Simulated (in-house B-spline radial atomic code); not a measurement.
**Au⁴⁶⁺: excited configurations in jj coupling**

How much energy does it take to promote electrons of Au⁴⁶⁺ to other shells? Each configuration is solved by itself and compared with the reference.

The numbers are computed with in-house B-spline radial atomic code version 1 (Dirac-Hartree-Fock, average of configuration, Fermi nucleus, basis-set limit), except any that are marked as measured or tabulated.

## Step 1: The atom as given

```
element       : gold (Z = 79)
charge        : +46
electrons     : 33
configuration : 1s2 2s2 2p6 3s2 3p6 3d10 4s2 4p-2 4p+1
Hamiltonian   : Dirac-Coulomb
nucleus       : Fermi, rms radius 5.437 fm
```

In configurations, a minus sign after the shell means j = l − 1/2 and a plus sign j = l + 1/2; the count of electrons follows.

Input settings:

```ini
Z = 79
electrons = 33.0
configuration = 1s2 2s2 2p6 3s2 3p6 3d10 4s2 4p-2 4p+1
hamiltonian = dirac
method = hf
spin_polarised = False
nucleus = fermi
rms_radius = 5.4371
mass_number = 197
atomic_mass = 196.966570103
speed_of_light = 137.035999084
```

The reference is known from an earlier run: -17569.973160 hartree in all. Up to eight levels, counted from the top:

```
orbital  occupation  energy (eV)  <r> (bohr)
  3s1/2           2     -5705.69      0.1800
  3p1/2           2     -5436.63      0.1703
  3p3/2           4     -5004.54      0.1850
  3d3/2           4     -4572.71      0.1609
  3d5/2           6     -4479.76      0.1653
  4s1/2           2     -2697.54      0.3622
  4p1/2           2     -2581.77      0.3583
  4p3/2           1     -2445.82      0.3788
```

## Step 2: Configuration 1s2 2s2 2p6 3s2 3p6 3d10 4s2 4p+2 8f-1

Changes to the settings of step 1:

```diff
@@ -2,3 +2,3 @@
 electrons = 33.0
-configuration = 1s2 2s2 2p6 3s2 3p6 3d10 4s2 4p-2 4p+1
+configuration = 1s2 2s2 2p6 3s2 3p6 3d10 4s2 4p+2 8f-1
 hamiltonian = dirac
```

The program writes no log. Results of the run, from its result record (rounded, main fields):

```text
status: converged
iterations: 8
energy [hartree]: {"total": -17487.9148833, "kinetic": 20266.769997, "nuclear": -40877.3269825, "coulomb": 3386.99708673, "exact_exchange": -264.354984488}
breit [hartree]: {"gaunt": 23.17078, "retardation": -2.394029, "frequency_dependence": -0.4632746}
qed [hartree]: {"self_energy": 18.09154, "uehling": -3.667916, "wichmann_kroll": 0.1602397}
recoil [hartree]: 0.03118919
total_with_corrections [hartree]: -17452.986356
orbitals [hartree, bohr; first row names the columns]:
  - ["name", "occ", "eps", "<r>"]
  - ["1s1/2", 2.0, -3075.5376, 0.016866]
  - ["2s1/2", 2.0, -620.28667, 0.070298]
  - ["2p1/2", 2.0, -597.57361, 0.057961]
  - ["2p3/2", 4.0, -529.85801, 0.066417]
  - ["3s1/2", 2.0, -212.00783, 0.17979]
  - ["3p1/2", 2.0, -201.94676, 0.17041]
  - ["3p3/2", 4.0, -186.28647, 0.18465]
  - ["3d3/2", 4.0, -170.39037, 0.16058]
  - ["3d5/2", 6.0, -167.02441, 0.16499]
  - ["4s1/2", 2.0, -100.67271, 0.36082]
  - ["4p3/2", 2.0, -91.485468, 0.37681]
  - ["8f5/2", 1.0, -17.965741, 1.8333]
sum_r [bohr^k]: {"-1": 517.48, "1": 6.935689, "2": 5.054457}
energy_minus_base [hartree]: 82.0582766
energy_minus_base_with_corrections [hartree]: 81.8697307
```

Run time: 0.56 s. Hardware: 1 thread, shared host.

energy_minus_base is the energy less that of the reference run.

## Step 3: 1s2 2s2 2p6 3s2 3p6 3d10 4s2 4p-1 4p+1 5g-1

Changes to the settings of step 2:

```diff
@@ -2,3 +2,3 @@
 electrons = 33.0
-configuration = 1s2 2s2 2p6 3s2 3p6 3d10 4s2 4p+2 8f-1
+configuration = 1s2 2s2 2p6 3s2 3p6 3d10 4s2 4p-1 4p+1 5g-1
 hamiltonian = dirac
```

Results of the run:

```text
status: converged
iterations: 8
energy [hartree]: {"total": -17520.0265714, "kinetic": 20311.6281208, "nuclear": -40995.8016329, "coulomb": 3427.88965979, "exact_exchange": -263.742719158}
breit [hartree]: {"gaunt": 23.21701, "retardation": -2.39314, "frequency_dependence": -0.4545975}
qed [hartree]: {"self_energy": 18.08755, "uehling": -3.669622, "wichmann_kroll": 0.160325}
recoil [hartree]: 0.03121472
total_with_corrections [hartree]: -17485.047828
orbitals [hartree, bohr; first row names the columns]:
  - ["name", "occ", "eps", "<r>"]
  - ["1s1/2", 2.0, -3074.1097, 0.016866]
  - ["2s1/2", 2.0, -618.96251, 0.070301]
  - ["2p1/2", 2.0, -596.32616, 0.057953]
  - ["2p3/2", 4.0, -528.49794, 0.066424]
  - ["3s1/2", 2.0, -210.69681, 0.17983]
  - ["3p1/2", 2.0, -200.74674, 0.17037]
  - ["3p3/2", 4.0, -184.93169, 0.18471]
  - ["3d3/2", 4.0, -169.1085, 0.16061]
  - ["3d5/2", 6.0, -165.70461, 0.16501]
  - ["4s1/2", 2.0, -99.49687, 0.36128]
  - ["4p1/2", 1.0, -95.546655, 0.35687]
  - ["4p3/2", 1.0, -90.361685, 0.37751]
  - ["5g7/2", 1.0, -44.913485, 0.56636]
sum_r [bohr^k]: {"-1": 518.9797, "1": 5.651038, "2": 1.602879}
energy_minus_base [hartree]: 49.9465884
energy_minus_base_with_corrections [hartree]: 49.8082586
```

Run time: 0.52 s. Hardware: 1 thread, shared host.

## Step 4: Run with 1s2 2s2 2p6 3s2 3p6 3d-3 3d+6 4s2 4p-1 4p+2 4d-1

Changes to the settings of step 3:

```diff
@@ -2,3 +2,3 @@
 electrons = 33.0
-configuration = 1s2 2s2 2p6 3s2 3p6 3d10 4s2 4p-1 4p+1 5g-1
+configuration = 1s2 2s2 2p6 3s2 3p6 3d-3 3d+6 4s2 4p-1 4p+2 4d-1
 hamiltonian = dirac
```

Results of the run:

```text
status: converged
iterations: 8
energy [hartree]: {"total": -17481.0856414, "kinetic": 20273.6934878, "nuclear": -40885.528863, "coulomb": 3388.69996365, "exact_exchange": -257.950229866}
breit [hartree]: {"gaunt": 23.1665, "retardation": -2.399184, "frequency_dependence": -0.4623682}
qed [hartree]: {"self_energy": 18.10777, "uehling": -3.670667, "wichmann_kroll": 0.1603752}
recoil [hartree]: 0.03120342
total_with_corrections [hartree]: -17446.152006
orbitals [hartree, bohr; first row names the columns]:
  - ["name", "occ", "eps", "<r>"]
  - ["1s1/2", 2.0, -3075.618, 0.016867]
  - ["2s1/2", 2.0, -620.61676, 0.070283]
  - ["2p1/2", 2.0, -597.86477, 0.057927]
  - ["2p3/2", 4.0, -530.2145, 0.066402]
  - ["3s1/2", 2.0, -211.53387, 0.17939]
  - ["3p1/2", 2.0, -201.38181, 0.16997]
  - ["3p3/2", 4.0, -185.81147, 0.18411]
  - ["3d3/2", 3.0, -170.24216, 0.1598]
  - ["3d5/2", 6.0, -166.80758, 0.16429]
  - ["4s1/2", 2.0, -99.855501, 0.36038]
  - ["4p1/2", 1.0, -95.883598, 0.35582]
  - ["4p3/2", 2.0, -90.499229, 0.37655]
  - ["4d3/2", 1.0, -84.036617, 0.36298]
sum_r [bohr^k]: {"-1": 517.5839, "1": 5.648718, "2": 1.52495}
energy_minus_base [hartree]: 88.8875185
energy_minus_base_with_corrections [hartree]: 88.7040806
```

Run time: 0.45 s. Hardware: 1 thread, shared host.

## Step 5: 1s2 2s2 2p6 3s2 3p6 3d-4 3d+5 4s2 4p-1 4p+2 5d-1

Changes to the settings of step 4:

```diff
@@ -2,3 +2,3 @@
 electrons = 33.0
-configuration = 1s2 2s2 2p6 3s2 3p6 3d-3 3d+6 4s2 4p-1 4p+2 4d-1
+configuration = 1s2 2s2 2p6 3s2 3p6 3d-4 3d+5 4s2 4p-1 4p+2 5d-1
 hamiltonian = dirac
```

Results of the run:

```text
status: converged
iterations: 8
energy [hartree]: {"total": -17451.4099972, "kinetic": 20250.0708899, "nuclear": -40801.2114129, "coulomb": 3356.82327286, "exact_exchange": -257.092747099}
breit [hartree]: {"gaunt": 23.19233, "retardation": -2.394319, "frequency_dependence": -0.4605376}
qed [hartree]: {"self_energy": 18.10205, "uehling": -3.671043, "wichmann_kroll": 0.1603917}
recoil [hartree]: 0.03119571
total_with_corrections [hartree]: -17416.449927
orbitals [hartree, bohr; first row names the columns]:
  - ["name", "occ", "eps", "<r>"]
  - ["1s1/2", 2.0, -3076.6995, 0.016867]
  - ["2s1/2", 2.0, -621.70923, 0.070281]
  - ["2p1/2", 2.0, -599.1471, 0.057949]
  - ["2p3/2", 4.0, -531.18652, 0.066384]
  - ["3s1/2", 2.0, -212.53093, 0.1793]
  - ["3p1/2", 2.0, -202.73722, 0.16978]
  - ["3p3/2", 4.0, -186.64808, 0.18405]
  - ["3d3/2", 4.0, -171.28495, 0.15977]
  - ["3d5/2", 5.0, -167.7925, 0.16418]
  - ["4s1/2", 2.0, -100.48475, 0.35942]
  - ["4p1/2", 1.0, -96.417193, 0.35473]
  - ["4p3/2", 2.0, -91.111229, 0.37538]
  - ["5d3/2", 1.0, -50.981717, 0.63183]
sum_r [bohr^k]: {"-1": 516.5166, "1": 5.90626, "2": 1.819813}
energy_minus_base [hartree]: 118.563163
energy_minus_base_with_corrections [hartree]: 118.40616
```

It took 0.47 s on 1 thread, shared host.

## Step 6: Run with 1s2 2s2 2p6 3s2 3p6 3d10 4s1 4p-1 4p+2 8f+1

Changes to the settings of step 5:

```diff
@@ -2,3 +2,3 @@
 electrons = 33.0
-configuration = 1s2 2s2 2p6 3s2 3p6 3d-4 3d+5 4s2 4p-1 4p+2 5d-1
+configuration = 1s2 2s2 2p6 3s2 3p6 3d10 4s1 4p-1 4p+2 8f+1
 hamiltonian = dirac
```

Results of the run:

```text
status: converged
iterations: 8
energy [hartree]: {"total": -17483.7536003, "kinetic": 20261.0997552, "nuclear": -40869.3006078, "coulomb": 3386.19819716, "exact_exchange": -261.750944848}
breit [hartree]: {"gaunt": 23.22505, "retardation": -2.40161, "frequency_dependence": -0.462712}
qed [hartree]: {"self_energy": 18.01512, "uehling": -3.653192, "wichmann_kroll": 0.1596376}
recoil [hartree]: 0.03102955
total_with_corrections [hartree]: -17448.8402758
orbitals [hartree, bohr; first row names the columns]:
  - ["name", "occ", "eps", "<r>"]
  - ["1s1/2", 2.0, -3075.3521, 0.016866]
  - ["2s1/2", 2.0, -620.15738, 0.070312]
  - ["2p1/2", 2.0, -597.54681, 0.057956]
  - ["2p3/2", 4.0, -529.75951, 0.066422]
  - ["3s1/2", 2.0, -211.8945, 0.18002]
  - ["3p1/2", 2.0, -201.99269, 0.17037]
  - ["3p3/2", 4.0, -186.23318, 0.18466]
  - ["3d3/2", 4.0, -170.36619, 0.1606]
  - ["3d5/2", 6.0, -166.98484, 0.165]
  - ["4s1/2", 1.0, -100.93953, 0.3605]
  - ["4p1/2", 1.0, -96.551814, 0.35633]
  - ["4p3/2", 2.0, -91.327693, 0.37704]
  - ["8f7/2", 1.0, -17.928055, 1.8376]
sum_r [bohr^k]: {"-1": 517.3782, "1": 6.93631, "2": 5.069708}
energy_minus_base [hartree]: 86.2195595
energy_minus_base_with_corrections [hartree]: 86.0158109
```

Wall time 0.61 s (1 thread, shared host).

## Step 7: Configuration 1s2 2s2 2p6 3s2 3p6 3d10 4s2 4p+3

Changes to the settings of step 6:

```diff
@@ -2,3 +2,3 @@
 electrons = 33.0
-configuration = 1s2 2s2 2p6 3s2 3p6 3d10 4s1 4p-1 4p+2 8f+1
+configuration = 1s2 2s2 2p6 3s2 3p6 3d10 4s2 4p+3
 hamiltonian = dirac
```

Results of the run:

```text
status: converged
iterations: 8
energy [hartree]: {"total": -17559.8563883, "kinetic": 20341.2983768, "nuclear": -41092.0392501, "coulomb": 3458.36659836, "exact_exchange": -267.482113328}
breit [hartree]: {"gaunt": 23.2724, "retardation": -2.413042, "frequency_dependence": -0.4698089}
qed [hartree]: {"self_energy": 18.09905, "uehling": -3.66723, "wichmann_kroll": 0.1602148}
recoil [hartree]: 0.03125878
total_with_corrections [hartree]: -17524.8435375
orbitals [hartree, bohr; first row names the columns]:
  - ["name", "occ", "eps", "<r>"]
  - ["1s1/2", 2.0, -3072.8675, 0.016866]
  - ["2s1/2", 2.0, -617.88536, 0.070312]
  - ["2p1/2", 2.0, -595.10339, 0.057976]
  - ["2p3/2", 4.0, -527.46317, 0.06643]
  - ["3s1/2", 2.0, -209.94247, 0.17993]
  - ["3p1/2", 2.0, -199.83557, 0.17058]
  - ["3p3/2", 4.0, -184.26337, 0.18483]
  - ["3d3/2", 4.0, -168.25232, 0.1608]
  - ["3d5/2", 6.0, -164.91792, 0.16522]
  - ["4s1/2", 2.0, -99.25402, 0.36218]
  - ["4p3/2", 3.0, -89.924134, 0.37857]
sum_r [bohr^k]: {"-1": 520.1979, "1": 5.490927, "2": 1.434952}
energy_minus_base [hartree]: 10.1167716
energy_minus_base_with_corrections [hartree]: 10.0125491
```

Wall time 0.38 s (1 thread, shared host).

## Step 8: Energies above the reference

| net move | configuration | energy above the reference (eV) | with Breit, QED, recoil (eV) | largest <r> (bohr) |
| --- | --- | --- | --- | --- |
| 2×4p1/2 → 2×4p3/2 | 1s2 2s2 2p6 3s2 3p6 3d10 4s2 4p+3 | 275.29 | 272.46 | 0.379 |
| 4p1/2 → 5g7/2 | 1s2 2s2 2p6 3s2 3p6 3d10 4s2 4p-1 4p+1 5g-1 | 1359.12 | 1355.35 | 0.566 |
| 2×4p1/2 → 4p3/2, 8f5/2 | 1s2 2s2 2p6 3s2 3p6 3d10 4s2 4p+2 8f-1 | 2232.92 | 2227.79 | 1.83 |
| 4p1/2, 4s → 4p3/2, 8f7/2 | 1s2 2s2 2p6 3s2 3p6 3d10 4s1 4p-1 4p+2 8f+1 | 2346.15 | 2340.61 | 1.84 |
| 3d3/2, 4p1/2 → 4d3/2, 4p3/2 | 1s2 2s2 2p6 3s2 3p6 3d-3 3d+6 4s2 4p-1 4p+2 4d-1 | 2418.75 | 2413.76 | 0.377 |
| 3d5/2, 4p1/2 → 4p3/2, 5d3/2 | 1s2 2s2 2p6 3s2 3p6 3d-4 3d+5 4s2 4p-1 4p+2 5d-1 | 3226.27 | 3222.00 | 0.632 |

**Reading.** The lowest of them is 2×4p1/2 → 2×4p3/2 at 275.29 eV and the highest 3d5/2, 4p1/2 → 4p3/2, 5d3/2 at 3226.27 eV. 1 of them lies more than 2 % above the ionisation threshold that Koopmans' theorem gives (2445.82 eV), where such states can decay by emitting an electron. Two partly filled shells share a symmetry and can mix in the average, which may lower the energy, for: 3d3/2, 4p1/2 → 4d3/2, 4p3/2. These are averages over configurations, without correlation, not spectroscopic levels.
